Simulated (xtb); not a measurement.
# Al2Cl2F4 ((F2Al-mu-Cl)2): GFN1-xTB

Aim: a structure relaxation of Al2Cl2F4 ((F2Al-mu-Cl)2). 

The calculation is run with xtb 6.7.1.

5 further runs of the same task are left out: 5 set aside as unsound or not needed.

**1. Starting point**

Al2Cl2F4 has 8 atoms, charge 0, and is taken as a singlet. All atoms were displaced at random from a relaxed shape. The run starts from this shape.

Bond lengths: Al1–F2 1.665 Å, Al1–F3 1.663 Å, Al1–Cl4 2.216 Å, Cl4–Al5 2.169 Å, Al5–F6 1.607 Å, Al5–F7 1.671 Å, Al1–Cl8 2.012 Å, Al5–Cl8 2.142 Å. Some angles: F2–Al1–F3 119.7°, F2–Al1–Cl4 109.5°, F2–Al1–Cl8 109.3°, F3–Al1–Cl4 106.7°, F3–Al1–Cl8 112.4°, Cl4–Al1–Cl8 96.7°, Al1–Cl4–Al5 81.7°, Cl4–Al5–F6 109.4°, Cl4–Al5–F7 104.6°, Cl4–Al5–Cl8 94.3°.

**2. A structure relaxation at GFN1-xTB**

.CHRG

```
0
```

.UHF

```
0
```

struc.xyz

```xyz
8

Al     1.10551000     0.53175000    -0.69657000
F      1.28700000     2.18271000    -0.80770000
F      2.30538000    -0.46894000    -1.26637000
Cl     0.75704000    -0.03169000     1.41811000
Al    -1.22247000    -0.46785000     0.64596000
F     -2.29933000     0.47941000     1.37090000
F     -1.35999000    -2.12975000     0.75395000
Cl    -0.71549000     0.01392000    -1.37895000
```

On the command line:

```
$ xtb struc.xyz -o extreme --gfn 1 > xtb.out
```

Output:

```text
* xtb version 6.7.1
   ID    Z sym.   atoms
    1   13 Al     1, 5
    2    9 F      2, 3, 6, 7
    3   17 Cl     4, 8

           -------------------------------------------------
          |                Calculation Setup                |
           -------------------------------------------------

          program call               : xtb struc.xyz -o extreme --gfn 1
          coordinate file            : struc.xyz
          omp threads                :                     1

           -------------------------------------------------
          |                 G F N 1 - x T B                 |
           -------------------------------------------------

      * Hamiltonian:
        H0-scaling (s, p, d)           1.850000    2.250000    2.000000
        zeta-weighting                 0.000000
      * Dispersion:
        s8                             2.400000
        a1                             0.630000
        a2                             5.000000
        s9                             0.000000
      * Repulsion:
        kExp                           1.500000
        rExp                           1.000000
      * Coulomb:
        alpha                          2.000000
        third order                    atomic
        anisotropic                    false
      * Halogen bond correction:
        rad-scale                      1.300000
        damping                        0.440000

          ...................................................
          :                      SETUP                      :
          :.................................................:
          :  # basis functions                  56          :
          :  # atomic orbitals                  52          :
          :  # shells                           20          :
          :  # electrons                        48          :
          :  # halogen bonds                     0          :
          :  max. iterations                   250          :
          :  Hamiltonian                  GFN1-xTB          :
          :  restarted?                      false          :
          :  GBSA solvation                  false          :
          :  PC potential                    false          :
          :  electronic temp.          300.0000000     K    :
          :  accuracy                    1.0000000          :
          :  -> integral cutoff          0.2500000E+02      :
          :  -> integral neglect         0.1000000E-07      :
          :  -> SCF convergence          0.1000000E-05 Eh   :
          :  -> wf. convergence          0.2000000E-04 e    :
          :  Broyden damping             0.4000000          :
          :  net charge                          0          :
          :  unpaired electrons                  0          :
          ...................................................

 iter      E             dE          RMSdq      gap      omega  full diag
   1    -32.1340788 -0.321341E+02  0.716E+00    5.38       0.0  T
   2    -32.1662906 -0.322118E-01  0.397E+00    5.37       1.0  T
   3    -32.1665620 -0.271388E-03  0.890E-01    5.64       1.0  T
[... 6 lines of this table left out ...]
  10    -32.1673274 -0.259774E-10  0.289E-06    5.51   12235.6  T

   *** convergence criteria satisfied after 10 iterations ***

         #    Occupation            Energy/Eh            Energy/eV
      -------------------------------------------------------------
         1        2.0000           -1.0111787             -27.5156
       ...           ...                  ...                  ...
        18        2.0000           -0.5211758             -14.1819
        19        2.0000           -0.5167393             -14.0612
        20        2.0000           -0.5158526             -14.0371
[... 8 lines of this table left out ...]
        29                         -0.1275417              -3.4706
       ...                                ...                  ...
        52                          1.2909885              35.1296
      -------------------------------------------------------------
                  HL-Gap            0.2025609 Eh            5.5120 eV
             Fermi-level           -0.3986981 Eh          -10.8491 eV

 SCC (total)                   0 d,  0 h,  0 min,  0.017 sec
 SCC setup                      ...        0 min,  0.000 sec (  0.917%)
 Dispersion                     ...        0 min,  0.000 sec (  0.252%)
 classical contributions        ...        0 min,  0.000 sec (  0.080%)
 integral evaluation            ...        0 min,  0.004 sec ( 24.365%)
 iterations                     ...        0 min,  0.005 sec ( 27.756%)
 molecular gradient             ...        0 min,  0.008 sec ( 45.058%)
 printout                       ...        0 min,  0.000 sec (  1.517%)

[... 3 lines left out ...]
         :: total energy             -32.107514118727 Eh    ::
[... 38 lines left out ...]
          :   energy convergence         0.5000000E-07 Eh   :
          :   grad. convergence          0.5000000E-04 Eh/α :
[... 26 lines left out ...]
 * total energy  :   -32.1075141 Eh     change       -0.1207923E-12 Eh
[... 18 lines left out ...]
 * total energy  :   -32.1161157 Eh     change       -0.8601622E-02 Eh
[... 18 lines left out ...]
 * total energy  :   -32.1173915 Eh     change       -0.1275726E-02 Eh
[... 18 lines left out ...]
 * total energy  :   -32.1179131 Eh     change       -0.5215893E-03 Eh
[... 18 lines left out ...]
 * total energy  :   -32.1180884 Eh     change       -0.1753096E-03 Eh
[... 17 lines left out ...]
 * total energy  :   -32.1181295 Eh     change       -0.4113407E-04 Eh
[... 17 lines left out ...]
 * total energy  :   -32.1181438 Eh     change       -0.1425330E-04 Eh
[... 17 lines left out ...]
 * total energy  :   -32.1181484 Eh     change       -0.4666979E-05 Eh
[... 17 lines left out ...]
 * total energy  :   -32.1181494 Eh     change       -0.9690868E-06 Eh
[... 15 lines left out ...]
 * total energy  :   -32.1181495 Eh     change       -0.9931040E-07 Eh
[... 14 lines left out ...]
 * total energy  :   -32.1181495 Eh     change       -0.2083958E-07 Eh
[... 4 lines left out ...]
   *** GEOMETRY OPTIMIZATION CONVERGED AFTER 11 ITERATIONS ***
[... 2 lines left out ...]
 total energy gain   :        -0.0106354 Eh       -6.6738 kcal/mol
[... 15 lines left out ...]
 final structure:
[... 37 lines left out ...]
          |                Final Singlepoint                |
[... 19 lines left out ...]
          :  -> SCF convergence          0.1000000E-05 Eh   :
          :  -> wf. convergence          0.2000000E-04 e    :
[... 5 lines left out ...]
 iter      E             dE          RMSdq      gap      omega  full diag
   1    -32.1691270 -0.321691E+02  0.203E-05    5.53       0.0  T
   2    -32.1691270 -0.646594E-12  0.108E-05    5.53    3286.5  T
   3    -32.1691270  0.213163E-13  0.313E-06    5.53   11308.5  T

   *** convergence criteria satisfied after 3 iterations ***

         #    Occupation            Energy/Eh            Energy/eV
      -------------------------------------------------------------
         1        2.0000           -0.9970501             -27.1311
       ...           ...                  ...                  ...
        18        2.0000           -0.5184736             -14.1084
        19        2.0000           -0.5175837             -14.0842
        20        2.0000           -0.5164380             -14.0530
[... 8 lines of this table left out ...]
        29                         -0.1192618              -3.2453
       ...                                ...                  ...
        52                          1.1461661              31.1888
      -------------------------------------------------------------
                  HL-Gap            0.2033475 Eh            5.5334 eV
             Fermi-level           -0.4022876 Eh          -10.9468 eV

 SCC (total)                   0 d,  0 h,  0 min,  0.012 sec
 SCC setup                      ...        0 min,  0.000 sec (  0.609%)
 Dispersion                     ...        0 min,  0.000 sec (  0.286%)
 classical contributions        ...        0 min,  0.000 sec (  0.093%)
 integral evaluation            ...        0 min,  0.004 sec ( 31.652%)
 iterations                     ...        0 min,  0.001 sec ( 10.747%)
 molecular gradient             ...        0 min,  0.007 sec ( 55.505%)
 printout                       ...        0 min,  0.000 sec (  1.046%)

         :::::::::::::::::::::::::::::::::::::::::::::::::::::
         ::                     SUMMARY                     ::
         :::::::::::::::::::::::::::::::::::::::::::::::::::::
         :: total energy             -32.118149509448 Eh    ::
         :: gradient norm              0.000026552706 Eh/a0 ::
         :: HOMO-LUMO gap              5.533366615120 eV    ::
         ::.................................................::
         :: SCC energy               -32.169126958940 Eh    ::
         :: -> electrostatic           0.109788859195 Eh    ::
         :: repulsion energy           0.054689932698 Eh    ::
         :: dispersion energy         -0.003712483206 Eh    ::
         :: halogen bond corr.         0.000000000000 Eh    ::
         :: add. restraining           0.000000000000 Eh    ::
         :: total charge               0.000000000000 e     ::
         :::::::::::::::::::::::::::::::::::::::::::::::::::::

           -------------------------------------------------
          |                Property Printout                |
           -------------------------------------------------

    * Orbital Energies and Occupations

         #    Occupation            Energy/Eh            Energy/eV
      -------------------------------------------------------------
         1        2.0000           -0.9970501             -27.1311
       ...           ...                  ...                  ...
        12        2.0000           -0.5459976             -14.8574
        13        2.0000           -0.5423798             -14.7589
        14        2.0000           -0.5369926             -14.6123
[... 20 lines of this table left out ...]
        35                         -0.0992068              -2.6996
       ...                                ...                  ...
        52                          1.1461661              31.1888
      -------------------------------------------------------------
                  HL-Gap            0.2033475 Eh            5.5334 eV
             Fermi-level           -0.4022876 Eh          -10.9468 eV

  Mulliken/CM5 charges         n(s)   n(p)   n(d)
     1Al    0.64687  0.55061   0.709  1.054  0.590
     2F    -0.34119 -0.32585   1.768  5.573  0.000
     3F    -0.34119 -0.32584   1.768  5.573  0.000
[... 4 lines of this table left out ...]
     8Cl    0.03552  0.10107   1.862  5.113 -0.011

Wiberg/Mayer (AO) data.
largest (>0.10) Wiberg bond orders for each atom

 ---------------------------------------------------------------------------
     #   Z sym  total        # sym  WBO       # sym  WBO       # sym  WBO
 ---------------------------------------------------------------------------
     1  13 Al   3.758 --     3 F    1.058     2 F    1.058     8 Cl   0.757
                             4 Cl   0.757     5 Al   0.119
     2   9 F    1.157 --     1 Al   1.058
[... 6 lines of this table left out ...]
     8  17 Cl   1.702 --     1 Al   0.757     5 Al   0.757
 ---------------------------------------------------------------------------

Topologies differ in total number of bonds
Writing topology from bond orders to xtbtopo.mol

 dipole moment from electron density (au)
     X       Y       Z
  -0.0004  -0.0002   0.0001  total (Debye):    0.001

           -------------------------------------------------
          |                Geometry Summary                 |
           -------------------------------------------------

      molecular mass/u    :      200.8625649
   center of mass at/Å    :       -0.0178105       0.0136964       0.0049192
  moments of inertia/u·Å² :        0.3334020E+03   0.6735098E+03   0.7210718E+03
rotational constants/cm⁻¹ :        0.5056248E-01   0.2502953E-01   0.2337858E-01

 * 8 selected distances

     #   Z          #   Z                                           value/Å
     1  13 Al       2   9 F                                       1.6360845
     1  13 Al       3   9 F                                       1.6360728 (min)
     1  13 Al       4  17 Cl                                      2.1886713
     4  17 Cl       5  13 Al                                      2.1885958
     5  13 Al       6   9 F                                       1.6361055
     5  13 Al       7   9 F                                       1.6360771
     1  13 Al       8  17 Cl                                      2.1886434
     5  13 Al       8  17 Cl                                      2.1886827 (max)

 * 2 distinct bonds (by element types)

   Z      Z             #   av. dist./Å        max./Å        min./Å
   9 F   13 Al          4     1.6360850     1.6361055     1.6360728
  13 Al  17 Cl          4     2.1886483     2.1886827     2.1885958

optimized geometry written to: xtbopt.xyz

           -------------------------------------------------
          | TOTAL ENERGY              -32.118149509448 Eh   |
          | GRADIENT NORM               0.000026552706 Eh/α |
          | HOMO-LUMO GAP               5.533366615120 eV   |
           -------------------------------------------------

------------------------------------------------------------------------
------------------------------------------------------------------------
 total:
 * wall-time:     0 d,  0 h,  0 min,  0.213 sec
 *  cpu-time:     0 d,  0 h,  0 min,  0.200 sec
 * ratio c/w:     0.938 speedup
 SCF:
 * wall-time:     0 d,  0 h,  0 min,  0.017 sec
 *  cpu-time:     0 d,  0 h,  0 min,  0.017 sec
 * ratio c/w:     0.988 speedup
 ANC optimizer:
 * wall-time:     0 d,  0 h,  0 min,  0.188 sec
 *  cpu-time:     0 d,  0 h,  0 min,  0.176 sec
 * ratio c/w:     0.931 speedup
```

Standard error:

```text
normal termination of xtb
```

It also wrote xtbopt.xyz:

```text
8
 energy: -32.118149509448 gnorm: 0.000026552706 xtb: 6.7.1
Al           1.15154806805053        0.55653781346189       -0.65960696622706
F            1.42280682515221        2.16215344852832       -0.81831756671761
F            2.31926995857512       -0.38110973380609       -1.31837577911345
Cl           0.79031355135359        0.01817627129809        1.43083742624459
Al          -1.18721853294867       -0.52920620774031        0.66946356060104
F           -2.35485235434577        0.40862591911164        1.32820692372519
F           -1.45815196009154       -2.13487628569054        0.82810259260146
Cl          -0.82606555574545        0.00925877483700       -1.42098019111418
```

Run time: 0.24 s. Hardware: 1 thread of Intel Xeon at 2.70GHz, shared host.

Step by step:

| step | energy from the first frame kept (eV) |
| --- | --- |
| 0 | 0.0000 |
| 1 | -0.2341 |
| 2 | -0.2688 |
| 3 | -0.2830 |
| 4 | -0.2877 |
| 5 | -0.2889 |
| 6 | -0.2892 |
| 7 | -0.2894 |
| 8 | -0.2894 |
| 9 | -0.2894 |
| 10 | -0.2894 |

After the run. Bond lengths: Al1–F2 1.636 Å, Al1–F3 1.636 Å, Al1–Cl4 2.189 Å, Cl4–Al5 2.189 Å, Al5–F6 1.636 Å, Al5–F7 1.636 Å, Al1–Cl8 2.189 Å, Al5–Cl8 2.189 Å. Some angles: F2–Al1–F3 113.9°, F2–Al1–Cl4 111.2°, F2–Al1–Cl8 111.2°, F3–Al1–Cl4 111.2°, F3–Al1–Cl8 111.2°, Cl4–Al1–Cl8 97.0°, Al1–Cl4–Al5 83.0°, Cl4–Al5–F6 111.2°, Cl4–Al5–F7 111.2°, Cl4–Al5–Cl8 97.0°.

**3. What came out**

At GFN1-xTB:

| quantity | value |
| --- | --- |
| total energy at the end | -32.11815 Eh |
| dipole moment | 0.00 D |
| HOMO energy | -13.71 eV |
| LUMO energy | -8.18 eV |
| HOMO–LUMO gap | 5.53 eV |
| dispersion energy | -9.75 kJ/mol |

**Reading.** At the final geometry: Bond lengths: Al1–F2 1.636 Å, Al1–F3 1.636 Å, Al1–Cl4 2.189 Å, Cl4–Al5 2.189 Å, Al5–F6 1.636 Å, Al5–F7 1.636 Å, Al1–Cl8 2.189 Å, Al5–Cl8 2.189 Å. Some angles: F2–Al1–F3 113.9°, F2–Al1–Cl4 111.2°, F2–Al1–Cl8 111.2°, F3–Al1–Cl4 111.2°, F3–Al1–Cl8 111.2°, Cl4–Al1–Cl8 97.0°, Al1–Cl4–Al5 83.0°, Cl4–Al5–F6 111.2°, Cl4–Al5–F7 111.2°, Cl4–Al5–Cl8 97.0°. The optimisation took 11 steps and changed the energy by -0.289 eV.
